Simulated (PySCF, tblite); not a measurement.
# C₅H₁₁PSe: geometry, infrared bands and NMR shifts

Aim: predict the infrared bands and NMR shifts of C₅H₁₁PSe (`CC(C)[C@@H]1C[P@@H]1=[Se]`).

Computed with tblite 0.8.0 and PySCF 2.14.0, with density-fitted response routines of our own, on a single molecule in the gas phase. Atoms count from 0, in the outputs and in this text.

## (1) The starting structure

18 atoms, charge 0, multiplicity 1; geometry from: force field or distance geometry start.

Bonds of the start (Å): C0–C1 1.49, C1–C2 1.53, C1–C3 1.48, C3–C4 1.52, C4–P5 1.82, P5–Se6 1.91, P5–C3 1.78, C0–H7 1.11, C0–H8 1.11, C0–H9 1.13, C1–H10 1.12, C2–H11 1.10, C2–H12 1.10, C2–H13 1.12, C3–H14 1.12, C4–H15 1.11, C4–H16 1.10, P5–H17 1.43.

## (2) Geometry optimisation with GFN2-xTB

What the job is given:

```
{"job": {"kind": "relax", "xc": "GFN2-xTB", "basis": "xTB"}, "charge": 0, "multiplicity": 1}
C     -0.820700     1.794700    -0.495800
C     -0.430100     0.357400    -0.588600
C     -1.492100    -0.552000     0.031100
C      0.955500     0.045100    -0.175600
C      1.314900    -1.433700    -0.261900
P      1.464000    -0.655300     1.379900
Se     0.423900    -0.281400     2.939200
H     -0.032500     2.479800    -0.119400
H     -1.076600     2.169700    -1.511900
H     -1.774400     1.882800     0.095100
H     -0.481100     0.098600    -1.682200
H     -1.426000    -1.565200    -0.397700
H     -1.511500    -0.540600     1.131800
H     -2.456600    -0.117800    -0.351700
H      1.724800     0.723600    -0.633600
H      2.242600    -1.627400    -0.835500
H      0.517100    -2.195400    -0.272200
H      2.850000    -0.576600     1.737100
```

Run with:

```console
OMP_NUM_THREADS=1 python probes_run.py task.json out
```

This one command runs all jobs of the session in turn.

Log:

```text
step      E/eV     max force
  0    -597.11711    7.038
  1    -597.76855    2.388
  2    -597.88489    1.151
  3    -598.02603    0.684
  4    -598.10001    0.810
  5    -598.14999    0.760
  6    -598.18914    0.515
  7    -598.22137    0.534
  8    -598.25376    0.642
  9    -598.29697    0.795
 10    -598.33812    0.616
 11    -598.36862    0.352
 12    -598.39368    0.378
 13    -598.41316    0.388
 14    -598.42664    0.322
 15    -598.43695    0.250
 16    -598.44608    0.285
 17    -598.45565    0.318
 18    -598.46543    0.368
 19    -598.47470    0.295
 20    -598.48280    0.234
 21    -598.48900    0.204
 22    -598.49384    0.168
 23    -598.49841    0.172
 24    -598.50264    0.211
 25    -598.50620    0.227
 26    -598.50914    0.164
 27    -598.51152    0.118
 28    -598.51344    0.102
 29    -598.51485    0.096
 30    -598.51577    0.080
 31    -598.51646    0.062
 32    -598.51716    0.065
 33    -598.51790    0.072
 34    -598.51857    0.059
 35    -598.51906    0.045
 36    -598.51940    0.046
 37    -598.51970    0.039
 38    -598.51996    0.038
 39    -598.52021    0.040
 40    -598.52047    0.043
 41    -598.52076    0.041
 42    -598.52109    0.039
 43    -598.52146    0.051
 44    -598.52194    0.057
 45    -598.52265    0.077
 46    -598.52370    0.086
 47    -598.52514    0.125
 48    -598.52704    0.169
 49    -598.52961    0.178
 50    -598.53282    0.168
 51    -598.53724    0.170
 52    -598.54266    0.174
 53    -598.54502    0.385
 54    -598.54433    0.444
 55    -598.55596    0.220
 56    -598.56038    0.159
 57    -598.56743    0.189
 58    -598.57625    0.251
 59    -598.58557    0.197
 60    -598.59165    0.415
 61    -598.60155    0.210
 62    -598.60792    0.195
 63    -598.61696    0.316
 64    -598.62527    0.233
 65    -598.62875    0.156
 66    -598.63369    0.226
 67    -598.63768    0.172
 68    -598.64124    0.106
 69    -598.64407    0.095
 70    -598.64578    0.082
 71    -598.64740    0.101
 72    -598.64887    0.115
 73    -598.65034    0.099
 74    -598.65129    0.059
 75    -598.65196    0.062
 76    -598.65262    0.069
 77    -598.65325    0.069
 78    -598.65376    0.048
 79    -598.65416    0.047
 80    -598.65452    0.048
 81    -598.65493    0.059
 82    -598.65535    0.049
 83    -598.65573    0.040
 84    -598.65610    0.045
 85    -598.65649    0.055
 86    -598.65689    0.043
 87    -598.65723    0.041
 88    -598.65749    0.036
 89    -598.65773    0.045
 90    -598.65795    0.041
 91    -598.65812    0.026
 92    -598.65822    0.019
 93    -598.65828    0.015
 94    -598.65834    0.018
 95    -598.65841    0.019
 96    -598.65847    0.022
 97    -598.65852    0.019
 98    -598.65855    0.013
 99    -598.65857    0.012
100    -598.65860    0.013
101    -598.65863    0.017
102    -598.65868    0.018
103    -598.65875    0.017
104    -598.65881    0.018
105    -598.65888    0.018
106    -598.65897    0.026
107    -598.65910    0.032
108    -598.65926    0.031
109    -598.65942    0.027
110    -598.65956    0.030
111    -598.65971    0.033
112    -598.65986    0.025
113    -598.65998    0.021
114    -598.66006    0.019
115    -598.66011    0.016
116    -598.66016    0.015
117    -598.66020    0.015
118    -598.66024    0.010
119    -598.66026    0.011
120    -598.66027    0.011
121    -598.66030    0.010
122    -598.66032    0.010
123    -598.66035    0.011
124    -598.66038    0.013
125    -598.66042    0.015
126    -598.66046    0.015
127    -598.66049    0.012
128    -598.66050    0.011
129    -598.66051    0.010
130    -598.66053    0.011
131    -598.66055    0.009
```

The steps of the relaxation: (not every step is listed)

```
step  energy from step 0 (eV)  largest force (eV/Å)
   0                   0.0000                7.0382
   1                  -0.6514                2.3876
   2                  -0.7678                1.1514
   3                  -0.9089                0.6837
   4                  -0.9829                0.8104
   5                  -1.0329                0.7603
   6                  -1.0720                0.5150
   7                  -1.1043                0.5336
   8                  -1.1367                0.6416
  19                  -1.3576                0.2948
  30                  -1.3987                0.0798
  41                  -1.4036                0.0406
  52                  -1.4255                0.1737
  63                  -1.4998                0.3162
  74                  -1.5342                0.0588
  85                  -1.5394                0.0550
  96                  -1.5414                0.0220
 107                  -1.5420                0.0316
 118                  -1.5431                0.0105
 126                  -1.5433                0.0149
 127                  -1.5434                0.0124
 128                  -1.5434                0.0112
 129                  -1.5434                0.0105
 130                  -1.5434                0.0108
 131                  -1.5434                0.0088
```

Close pairs (by a distance rule), those that changed most:

```
  bond  before (Å)  after (Å)  change (Å)
P5–Se6       1.911      2.090      +0.179
 C3–P5       1.780      1.834      +0.054
P5–H17       1.433      1.391      -0.043
 C1–C3       1.479      1.517      +0.038
C2–H13       1.125      1.087      -0.037
 C0–C1       1.492      1.529      +0.036
 C0–H9       1.125      1.090      -0.036
C3–H14       1.123      1.088      -0.036
```

The next job starts from the end point, and lists it.

## (3) Vibrational analysis with GFN2-xTB

What the job is given:

```
{"job": {"kind": "ir", "xc": "GFN2-xTB", "basis": "xTB"}, "charge": 0, "multiplicity": 1}
C     -0.710811     1.775358    -0.315529
C     -0.456112     0.349907    -0.805392
C     -1.549085    -0.582794    -0.296057
C      0.937423    -0.063061    -0.369333
C      1.313834    -1.498688     0.020361
P      1.370537    -0.302448     1.397023
Se     0.218005    -0.360336     3.140084
H      0.060293     2.453289    -0.675914
H     -1.676125     2.134310    -0.663236
H     -0.705785     1.790944     0.773944
H     -0.474309     0.345325    -1.903584
H     -1.488130    -1.560933    -0.768014
H     -1.473940    -0.701492     0.783153
H     -2.525278    -0.161683    -0.524696
H      1.711032     0.451731    -0.934499
H      2.222881    -1.904373    -0.403859
H      0.504637    -2.215535     0.062779
H      2.712174     0.056796     1.471113
```

Log:

```text
mode    cm-1     km/mol
  1      51.2      1.17
  2     102.4      2.11
  3     134.2      1.74
  4     189.8      3.12
  5     228.0      0.02
  6     246.8      0.23
  7     286.6      0.58
  8     376.5      0.17
  9     405.5      0.61
 10     437.6      1.71
 11     488.8      8.53
 12     581.4      2.60
 13     663.2     15.53
 14     718.2     13.35
 15     762.3     33.87
 16     832.3    101.70
 17     859.6     51.86
 18     937.6     41.70
 19     949.8      1.32
 20     975.3     93.05
 21     988.5     20.97
 22    1008.7      7.84
 23    1043.7      2.86
 24    1083.1     26.00
 25    1131.5     12.78
 26    1157.2      2.58
 27    1207.8      1.67
 28    1280.8      1.68
 29    1299.3      5.71
 30    1327.6      6.32
 31    1386.3      4.61
 32    1404.6      8.31
 33    1418.0      5.07
 34    1481.9      0.15
 35    1493.0      2.24
 36    1494.3      1.35
 37    1509.4      2.78
 38    2242.8    210.36
 39    2895.7     56.06
 40    2984.6     13.55
 41    3015.4     21.23
 42    3028.5     38.16
 43    3029.3     10.25
 44    3032.7     23.96
 45    3041.9     11.84
 46    3043.9      1.78
 47    3045.6     47.14
 48    3068.0      7.45
```

The strongest bands and the atoms that carry them (share of the mass-weighted mode):

```
cm⁻¹  km/mol                                   atoms
 832   101.7  H17 30 %, H14 12 %, H15 11 %, H16 10 %
 860    51.9    H17 23 %, C4 17 %, H16 14 %, C3 14 %
 938    41.7             H15 13 %, H7 13 %, H16 10 %
 975    93.0     H14 17 %, H7 14 %, H8 12 %, C3 11 %
2243   210.4                                H17 97 %
2896    56.1                                H10 93 %
3028    38.2                       H7 48 %, H11 30 %
3046    47.1                       H13 40 %, H8 38 %
```

## (4) NMR shieldings: PBE0/pcSseg-1

Same as in step 3 but for these lines:

```diff
@@ -1,2 +1,2 @@
-{"job": {"kind": "ir", "xc": "GFN2-xTB", "basis": "xTB"}, "charge": 0, "multiplicity": 1}
+{"job": {"kind": "nmr", "xc": "PBE0", "basis": "pcSseg-1"}, "charge": 0, "multiplicity": 1}
 C     -0.710811     1.775358    -0.315529
```

Method: GIAO PBE0/pcSseg-1 NMR shielding, non-relativistic, gas phase.

Log:

```text
coarse grid: 66840 points
cycle   1  E = -2939.0296930100  dE = -1.231e-01  |g| = 7.494e-01  |ddm| = 3.932e+00
cycle   2  E = -2939.0123708171  dE =  1.732e-02  |g| = 5.628e-01  |ddm| = 1.325e+00
cycle   3  E = -2939.0810106448  dE = -6.864e-02  |g| = 2.159e-01  |ddm| = 1.019e+00
cycle   4  E = -2939.0935115813  dE = -1.250e-02  |g| = 5.271e-02  |ddm| = 3.382e-01
cycle   5  E = -2939.0939616356  dE = -4.501e-04  |g| = 1.709e-02  |ddm| = 8.441e-02
cycle   6  E = -2939.0940515215  dE = -8.989e-05  |g| = 4.041e-03  |ddm| = 3.272e-02
cycle   7  E = -2939.0940558137  dE = -4.292e-06  |g| = 1.296e-03  |ddm| = 5.815e-03
final grid: 140136 points
cycle   8  E = -2939.0940693935  dE =  2.425e-07  |g| = 1.689e-03  |ddm| = 3.588e-03
cycle   9  E = -2939.0940686529  dE =  7.406e-07  |g| = 2.383e-03  |ddm| = 3.884e-03
cycle  10  E = -2939.0940701033  dE = -1.450e-06  |g| = 1.794e-04  |ddm| = 2.418e-03
cycle  11  E = -2939.0940701124  dE = -9.176e-09  |g| = 3.627e-05  |ddm| = 2.702e-04
cycle  12  E = -2939.0940701127  dE = -2.392e-10  |g| = 7.529e-06  |ddm| = 5.058e-05
converged SCF energy = -2939.0940701127

GIAO shielding tensors (ppm)
atom      isotropic    diamagn.    paramagn.     s11        s22        s33       span
  0 C      160.469     248.524     -88.055    142.009    155.847    183.549     41.540
  1 C      156.377     243.756     -87.379    152.149    155.199    161.783      9.634
  2 C      166.257     249.220     -82.962    157.455    161.405    179.912     22.458
  3 C      150.662     257.066    -106.404    114.598    156.374    181.014     66.416
  4 C      171.200     257.968     -86.768    141.374    173.309    198.917     57.543
  5 P      466.104     964.924    -498.820    301.686    335.437    761.190    459.504
  6 Se    2375.164    3001.461    -626.297   1957.242   2190.927   2977.323   1020.081
  7 H       30.413      30.681      -0.267     26.474     27.790     36.975     10.501
  8 H       30.538      30.157       0.381     25.919     27.595     38.101     12.182
  9 H       29.841      30.705      -0.865     24.068     31.322     34.133     10.064
 10 H       29.353      31.735      -2.382     25.499     26.072     36.488     10.989
 11 H       30.677      31.347      -0.670     26.040     28.693     37.298     11.258
 12 H       29.613      31.009      -1.396     22.021     30.294     36.525     14.504
 13 H       30.896      30.406       0.490     26.196     28.294     38.198     12.002
 14 H       30.020      33.601      -3.581     23.739     28.157     38.163     14.424
 15 H       30.195      30.678      -0.483     24.549     25.355     40.679     16.130
 16 H       30.260      32.234      -1.974     25.568     29.573     35.639     10.071
 17 H       26.393      28.287      -1.893     17.611     23.128     38.442     20.830
```

Wall time 2.1 min (1 thread, shared host).

Shifts follow as δ = σ(reference) − σ, with reference shieldings (ppm) from runs at the same level and on the same kind of geometry: 1H TMS 31.72, 13C TMS 186.9, 31P H3PO4 318.4, 77Se Me2Se 1758. The references are single molecules in the gas phase, so shifts against H2O, NH3, PH3, H3PO4 or CFCl3 are not on the usual liquid scales and can be off by tens of ppm. Atoms listed in one row are averaged.

```
        atoms                                                       environment  σ (ppm)  δ (ppm)
           C3                                        three-membered-ring carbon    150.7     36.3
           C1                                                            sp3 CH    156.4     30.5
           C0                                                     methyl carbon    160.5     26.5
           C2                                                     methyl carbon    166.3     20.7
           C4                                        three-membered-ring carbon    171.2     15.7
          H17  hydrogen on a phosphorus bonded to 2 C, Se, in a 3-membered ring    26.39     5.32
          H10                                             hydrogen on an sp3 CH    29.35     2.36
          H14                          hydrogen on a three-membered-ring carbon    30.02     1.70
          H15                          hydrogen on a three-membered-ring carbon    30.19     1.52
          H16                          hydrogen on a three-membered-ring carbon    30.26     1.46
   H7, H8, H9                                       hydrogen on a methyl carbon    30.26     1.45
H11, H12, H13                                       hydrogen on a methyl carbon    30.40     1.32
           P5             phosphorus bonded to 2 C, Se, H, in a 3-membered ring    466.1   -147.7
          Se6                                              selenium bonded to P     2375     -617
```

Charges from the same density, by scheme (e):

```
atoms  Mulliken    IAO  Hirshfeld  ESP fit
   C0     -0.22  -0.42      -0.12    -0.28
   C1     -0.30  -0.09      -0.02     0.22
   C2     -0.24  -0.43      -0.12    -0.39
   C3     -0.37  -0.30      -0.05    -0.06
   C4     -0.32  -0.48      -0.12    -0.34
   P5      0.41   0.74       0.26    -0.09
  Se6     -0.41  -0.49      -0.26    -0.23
```

Mayer bond orders: C0–C1 1.02, C1–C2 1.04, C1–C3 0.98, C3–C4 0.91, C4–P5 0.88, P5–Se6 1.50, P5–C3 0.86.

Ring of atoms C3, C4, P5: NICS(0) -29.1, NICS(1) -7.6, NICS(1)zz -15.8 ppm (means of both faces; NICS(1) differs between them: -8.9 and -6.3).

The two faces differ (NICS(1)zz -18.5 and -13.0 ppm).

In rings of three or four atoms NICS is ruled by the nearby σ bonds, so it says little on aromaticity.

## (5) Results

```
                                                              quantity                                         value
                             strongest single infrared mode (GFN2-xTB)                         2243 cm⁻¹, 210 km/mol
                                          zero-point energy (GFN2-xTB)                                 92.0 kcal/mol
                                13C shifts against TMS (PBE0/pcSseg-1)              36.3, 30.5, 26.5, 20.7, 15.7 ppm
1H shifts against TMS (PBE0/pcSseg-1, means over atoms taken as alike)  5.32, 2.36, 1.70, 1.52, 1.46, 1.45, 1.32 ppm
                              31P shifts against H3PO4 (PBE0/pcSseg-1)                                    -147.7 ppm
                             77Se shifts against Me2Se (PBE0/pcSseg-1)                                      -617 ppm
```

Relaxing lowered the energy by 1.543 eV in 131 steps; the close pair that moved most is P5–Se6, from 1.911 to 2.090 Å. All 48 modes are real, so the xTB geometry is a minimum. The strongest single mode, at 2243 cm⁻¹, moves mainly H17. Unscaled tight-binding wavenumbers are off by several per cent, some by more. Its intensities can rank the bands wrongly. At PBE0/pcSseg-1: The largest span, 1020 ppm, is at Se6, where the paramagnetic term is -626 ppm. Spin-orbit coupling is left out, which matters for shieldings and couplings at and beside the heavy atoms.
